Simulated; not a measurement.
# An S vacancy in rocksalt BaS, 63 atoms, charge +2

Wanted: path and barrier of the jump (PBEsol and HSE06).

All numbers are computed with an electronic-structure code (PAW, plane waves).

**1. The system as built**

63 atoms (31 S, 32 Ba); a = 12.664 Å, b = 12.664 Å, c = 12.664 Å, α = 90.00°, β = 90.00°, γ = 90.00°. All atoms were shaken off their sites by about 0.02 Å along each axis; atoms next to an added one may be pushed further to make room. Defect site 1: (0.250, 0.500, 0.500).

Steps to follow: (2) PBEsol relaxation at the single k point (¼, ¼, ¼), on 1 × NVIDIA GB200 with 8 threads of Arm Neoverse-V2; (3) HSE06 single point at the single k point (¼, ¼, ¼), on 1 × NVIDIA GB200 with 8 threads of Arm Neoverse-V2; (4) PBEsol band at the single k point (¼, ¼, ¼), on 1 × NVIDIA GB200 with 8 threads of Arm Neoverse-V2; (5) HSE06 single point at the single k point (¼, ¼, ¼), on 1 × NVIDIA GB200 with 8 threads of Arm Neoverse-V2.

**2. Relaxing the atoms with PBEsol**

Input file in.yaml:

```yaml
crystal:
  lattice:
    - [12.664126, 0.000000, 0.000000]
    - [0.000000, 12.664126, 0.000000]
    - [0.000000, 0.000000, 12.664126]
  atoms:
    - { symbol: S, position: [0.248017, 0.003430, 0.998204] }
    - { symbol: S, position: [0.246758, 0.001965, 0.499742] }
    - { symbol: S, position: [0.251024, 0.501536, 0.999898] }
    - { symbol: S, position: [0.750507, 0.998887, 0.997985] }
    - { symbol: S, position: [0.750711, 0.000069, 0.500242] }
    - { symbol: S, position: [0.749967, 0.499150, 0.000530] }
    - { symbol: S, position: [0.747336, 0.499425, 0.500946] }
    - { symbol: S, position: [0.001224, 0.252295, 0.002219] }
    - { symbol: S, position: [0.002038, 0.249410, 0.499951] }
    - { symbol: S, position: [0.001536, 0.747990, 0.999793] }
    - { symbol: S, position: [0.998894, 0.751412, 0.501010] }
    - { symbol: S, position: [0.499600, 0.250422, 0.000496] }
    - { symbol: S, position: [0.497854, 0.252633, 0.500559] }
    - { symbol: S, position: [0.496599, 0.747870, 0.002668] }
    - { symbol: S, position: [0.501571, 0.748538, 0.500055] }
    - { symbol: S, position: [0.000779, 0.000315, 0.247146] }
    - { symbol: S, position: [0.000476, 0.001815, 0.748648] }
    - { symbol: S, position: [0.002488, 0.499799, 0.247781] }
    - { symbol: S, position: [0.003299, 0.497014, 0.749112] }
    - { symbol: S, position: [0.498939, 0.000318, 0.248589] }
    - { symbol: S, position: [0.500678, 0.001019, 0.748787] }
    - { symbol: S, position: [0.499869, 0.500188, 0.248348] }
    - { symbol: S, position: [0.502354, 0.500777, 0.753435] }
    - { symbol: S, position: [0.251935, 0.250634, 0.249834] }
    - { symbol: S, position: [0.251349, 0.253214, 0.751927] }
    - { symbol: S, position: [0.250892, 0.748325, 0.246006] }
    - { symbol: S, position: [0.248235, 0.749261, 0.748821] }
    - { symbol: S, position: [0.752255, 0.249813, 0.248000] }
    - { symbol: S, position: [0.751739, 0.250156, 0.749155] }
    - { symbol: S, position: [0.750687, 0.749026, 0.250087] }
    - { symbol: S, position: [0.747565, 0.749950, 0.749045] }
    - { symbol: Ba, position: [0.003055, 0.001039, 0.999521] }
    - { symbol: Ba, position: [0.002797, 0.003990, 0.502744] }
    - { symbol: Ba, position: [0.997204, 0.501136, 0.998380] }
    - { symbol: Ba, position: [0.998514, 0.500529, 0.498886] }
    - { symbol: Ba, position: [0.502483, 0.998358, 0.997862] }
    - { symbol: Ba, position: [0.501287, 0.000445, 0.501125] }
    - { symbol: Ba, position: [0.500436, 0.500678, 0.001230] }
    - { symbol: Ba, position: [0.500988, 0.497615, 0.499551] }
    - { symbol: Ba, position: [0.249552, 0.248976, 0.003365] }
    - { symbol: Ba, position: [0.251795, 0.248478, 0.497565] }
    - { symbol: Ba, position: [0.251449, 0.750218, 0.001609] }
    - { symbol: Ba, position: [0.251863, 0.749668, 0.499389] }
    - { symbol: Ba, position: [0.748747, 0.251699, 0.999796] }
    - { symbol: Ba, position: [0.751471, 0.250180, 0.497796] }
    - { symbol: Ba, position: [0.747899, 0.749961, 0.999814] }
    - { symbol: Ba, position: [0.750252, 0.748937, 0.499640] }
    - { symbol: Ba, position: [0.250037, 0.999816, 0.249457] }
    - { symbol: Ba, position: [0.248282, 0.000163, 0.750964] }
    - { symbol: Ba, position: [0.252018, 0.500953, 0.252426] }
    - { symbol: Ba, position: [0.251858, 0.497789, 0.748312] }
    - { symbol: Ba, position: [0.755824, 0.004140, 0.248317] }
    - { symbol: Ba, position: [0.749603, 0.000414, 0.751717] }
    - { symbol: Ba, position: [0.748390, 0.500034, 0.248687] }
    - { symbol: Ba, position: [0.750090, 0.501844, 0.750631] }
    - { symbol: Ba, position: [0.000094, 0.249018, 0.251619] }
    - { symbol: Ba, position: [0.002431, 0.248709, 0.750368] }
    - { symbol: Ba, position: [0.001268, 0.746405, 0.249352] }
    - { symbol: Ba, position: [0.001374, 0.750228, 0.751119] }
    - { symbol: Ba, position: [0.500723, 0.251125, 0.248801] }
    - { symbol: Ba, position: [0.501996, 0.249342, 0.750605] }
    - { symbol: Ba, position: [0.497224, 0.751662, 0.249761] }
    - { symbol: Ba, position: [0.500642, 0.749301, 0.748885] }
  symmetry: { detect: false }
kpoints:
  mp_grid: { grid: [1, 1, 1], shift: [0.25, 0.25, 0.25] }
hamiltonian:
  xc: pbesol
total_charge: 2
scf:
  occupations: { method: fermi_dirac, width: 0.01 }
relax:
  f_tol: 0.03
  max_steps: 80
  escape_saddle: false
  adjacent_minimum: "off"
output:
  forces: true
  eigenvalues: true
  populations: true
  charged_corrections: { epsilon: 19 }
```

Launch:

```
dft run in.yaml --threads 8 --pin off --max-ram 118750MiB --runs-dir r --events-out ev --progress --plain --backend cuda --devices 0, --max-vram 170GiB
```

Only the run's report was kept, not its log:

```
                           item             value
                    plane waves             39607
                       k points                 1
                          bands               315
                      electrons               504
SCF iterations of the last step                 5
               free energy (eV)      -215183.8815
        E at zero smearing (eV)      -215183.8815
              Fermi energy (eV)             6.856
           largest force (eV/Å)  0.001 on atom 11
             monopole term (eV)             0.340
```

Wall time 4 s (1 × NVIDIA GB200 with 8 threads of Arm Neoverse-V2, shared host); peak host memory 2.1 GiB.

Step by step:

```csv
accepted step,energy change (eV),largest force component (eV/Å),SCF cycles
1,0.000,1.271,8
2,-1.121,0.208,6
3,-1.188,0.033,6
4,-1.188,0.001,5
```

Largest shifts, less the median shift:

```
atom  shift (Å)      dx      dy      dz
Ba50      0.238  -0.019  -0.010  -0.237
Ba51      0.227  -0.018   0.030   0.224
Ba43      0.212  -0.018   0.211   0.006
Ba39      0.200   0.198   0.032   0.004
Ba41      0.186  -0.016  -0.183   0.029
Ba35      0.180  -0.180  -0.004   0.013
 S23      0.121  -0.074  -0.008  -0.095
 S26      0.102  -0.005  -0.027   0.099
```

Distances from the vacant site:

```
atom  before (Å)  after (Å)  own shift (Å)
Ba35       3.185      3.365          0.180
Ba51       3.145      3.368          0.226
Ba41       3.186      3.369          0.186
Ba43       3.162      3.372          0.211
Ba50       3.135      3.373          0.238
Ba39       3.179      3.376          0.200
```

Spacing of the frontier levels at the single k point (¼, ¼, ¼): 2.25 eV (5.729 to 7.974 eV). This point lies off Γ, so the spacing can exceed the gap by much.

**3. HSE06 single point**

Input file in.yaml:

```yaml
crystal:
  lattice:
    - [12.664126, 0.000000, 0.000000]
    - [0.000000, 12.664126, 0.000000]
    - [0.000000, 0.000000, 12.664126]
  atoms:
    - { symbol: S, position: [0.250457, 0.000154, 0.999810] }
    - { symbol: S, position: [0.250458, 0.000147, 0.499806] }
    - { symbol: S, position: [0.250447, 0.500159, 0.999823] }
    - { symbol: S, position: [0.750462, 0.000148, 0.999797] }
    - { symbol: S, position: [0.750455, 0.000149, 0.499799] }
    - { symbol: S, position: [0.750449, 0.500147, 0.999813] }
    - { symbol: S, position: [0.750450, 0.500150, 0.499811] }
    - { symbol: S, position: [0.001519, 0.251222, 0.999817] }
    - { symbol: S, position: [0.004409, 0.254101, 0.499812] }
    - { symbol: S, position: [0.001518, 0.749075, 0.999814] }
    - { symbol: S, position: [0.004393, 0.746211, 0.499815] }
    - { symbol: S, position: [0.499371, 0.251226, 0.999818] }
    - { symbol: S, position: [0.496513, 0.254103, 0.499817] }
    - { symbol: S, position: [0.499372, 0.749075, 0.999813] }
    - { symbol: S, position: [0.496498, 0.746203, 0.499822] }
    - { symbol: S, position: [0.001533, 0.000147, 0.250879] }
    - { symbol: S, position: [0.001534, 0.000152, 0.748731] }
    - { symbol: S, position: [0.004418, 0.500142, 0.253770] }
    - { symbol: S, position: [0.004416, 0.500153, 0.745868] }
    - { symbol: S, position: [0.499386, 0.000150, 0.250886] }
    - { symbol: S, position: [0.499385, 0.000153, 0.748737] }
    - { symbol: S, position: [0.496523, 0.500152, 0.253772] }
    - { symbol: S, position: [0.496521, 0.500156, 0.745874] }
    - { symbol: S, position: [0.250460, 0.254096, 0.253773] }
    - { symbol: S, position: [0.250466, 0.254094, 0.745877] }
    - { symbol: S, position: [0.250456, 0.746204, 0.253760] }
    - { symbol: S, position: [0.250460, 0.746201, 0.745865] }
    - { symbol: S, position: [0.750466, 0.251220, 0.250875] }
    - { symbol: S, position: [0.750466, 0.251232, 0.748725] }
    - { symbol: S, position: [0.750457, 0.749070, 0.250890] }
    - { symbol: S, position: [0.750457, 0.749082, 0.748740] }
    - { symbol: Ba, position: [0.999210, 0.000142, 0.999806] }
    - { symbol: Ba, position: [0.997336, 0.000167, 0.499806] }
    - { symbol: Ba, position: [0.997326, 0.500144, 0.999831] }
    - { symbol: Ba, position: [0.984316, 0.500167, 0.499831] }
    - { symbol: Ba, position: [0.501715, 0.000157, 0.999823] }
    - { symbol: Ba, position: [0.503584, 0.000136, 0.499818] }
    - { symbol: Ba, position: [0.503571, 0.500155, 0.999806] }
    - { symbol: Ba, position: [0.516586, 0.500142, 0.499806] }
    - { symbol: Ba, position: [0.250444, 0.247031, 0.999835] }
    - { symbol: Ba, position: [0.250476, 0.234010, 0.499837] }
    - { symbol: Ba, position: [0.250457, 0.753276, 0.999811] }
    - { symbol: Ba, position: [0.250438, 0.766284, 0.499801] }
    - { symbol: Ba, position: [0.750445, 0.248899, 0.999798] }
    - { symbol: Ba, position: [0.750471, 0.247029, 0.499797] }
    - { symbol: Ba, position: [0.750459, 0.751404, 0.999822] }
    - { symbol: Ba, position: [0.750452, 0.753276, 0.499823] }
    - { symbol: Ba, position: [0.250456, 0.000158, 0.246693] }
    - { symbol: Ba, position: [0.250468, 0.000136, 0.752939] }
    - { symbol: Ba, position: [0.250473, 0.500163, 0.233692] }
    - { symbol: Ba, position: [0.250444, 0.500136, 0.765952] }
    - { symbol: Ba, position: [0.750458, 0.000143, 0.248553] }
    - { symbol: Ba, position: [0.750473, 0.000162, 0.751057] }
    - { symbol: Ba, position: [0.750466, 0.500144, 0.246692] }
    - { symbol: Ba, position: [0.750444, 0.500163, 0.752937] }
    - { symbol: Ba, position: [0.999905, 0.249592, 0.249258] }
    - { symbol: Ba, position: [0.999916, 0.249608, 0.750351] }
    - { symbol: Ba, position: [0.999910, 0.750685, 0.249272] }
    - { symbol: Ba, position: [0.999922, 0.750696, 0.750362] }
    - { symbol: Ba, position: [0.500997, 0.249605, 0.249272] }
    - { symbol: Ba, position: [0.501010, 0.249613, 0.750362] }
    - { symbol: Ba, position: [0.501006, 0.750696, 0.249286] }
    - { symbol: Ba, position: [0.501013, 0.750713, 0.750375] }
  symmetry: { detect: false }
kpoints:
  mp_grid: { grid: [1, 1, 1], shift: [0.25, 0.25, 0.25] }
hamiltonian:
  xc: hse06
total_charge: 2
scf:
  occupations: { method: fermi_dirac, width: 0.01 }
output:
  forces: true
  eigenvalues: true
  populations: true
  charged_corrections: { epsilon: 19 }
  eigenstates: { kpoints: [[0.25, 0.25, 0.25]], e_range: [-6.0, 6.0], localisation: true }
```

Launch:

```
dft run in.yaml --threads 8 --pin off --max-ram 118750MiB --runs-dir r --events-out ev --progress --plain --backend cuda --devices 0, --max-vram 170GiB
```

Only the run's report was kept, not its log:

| item | value |
| --- | --- |
| plane waves | 39607 |
| k points | 1 |
| bands | 315 |
| electrons | 504 |
| SCF iterations | 20 |
| outer exchange loops | 2 |
| free energy (eV) | -218675.3564 |
| E at zero smearing (eV) | -218675.3564 |
| Fermi energy (eV) | 6.726 |
| largest force (eV/Å) | 0.045 on atom 41 |
| monopole term (eV) | 0.340 |

Wall time 31 s (1 × NVIDIA GB200 with 8 threads of Arm Neoverse-V2, shared host); peak host memory 5.4 GiB.

Spacing of the frontier levels at the single k point (¼, ¼, ¼): 3.07 eV (5.188 to 8.257 eV). This point lies off Γ, so the spacing can exceed the gap by much.

The states next to the gap (eigenstates.tsv), from the top filled level:

```
level (eV)  spin  filling  atoms sharing it  main element  its share  largest atom
     -0.09  both     2.00              24.3             S       0.88             –
     -0.07  both     2.00              23.4             S       0.88             –
     -0.06  both     2.00              21.6             S       0.88     S4 (0.12)
     -0.06  both     2.00              21.6             S       0.88     S4 (0.12)
     -0.03  both     2.00              20.8             S       0.88             –
      0.00  both     2.00              28.1             S       0.89             –
      0.00  both     2.00              28.1             S       0.89             –
      3.07  both     0.00               8.6            Ba       0.85   Ba35 (0.14)
```

Forces by HSE06 reach 0.05 eV/Å at most on these atoms (on Ba41).

(Part 1 of 2 ends here.)
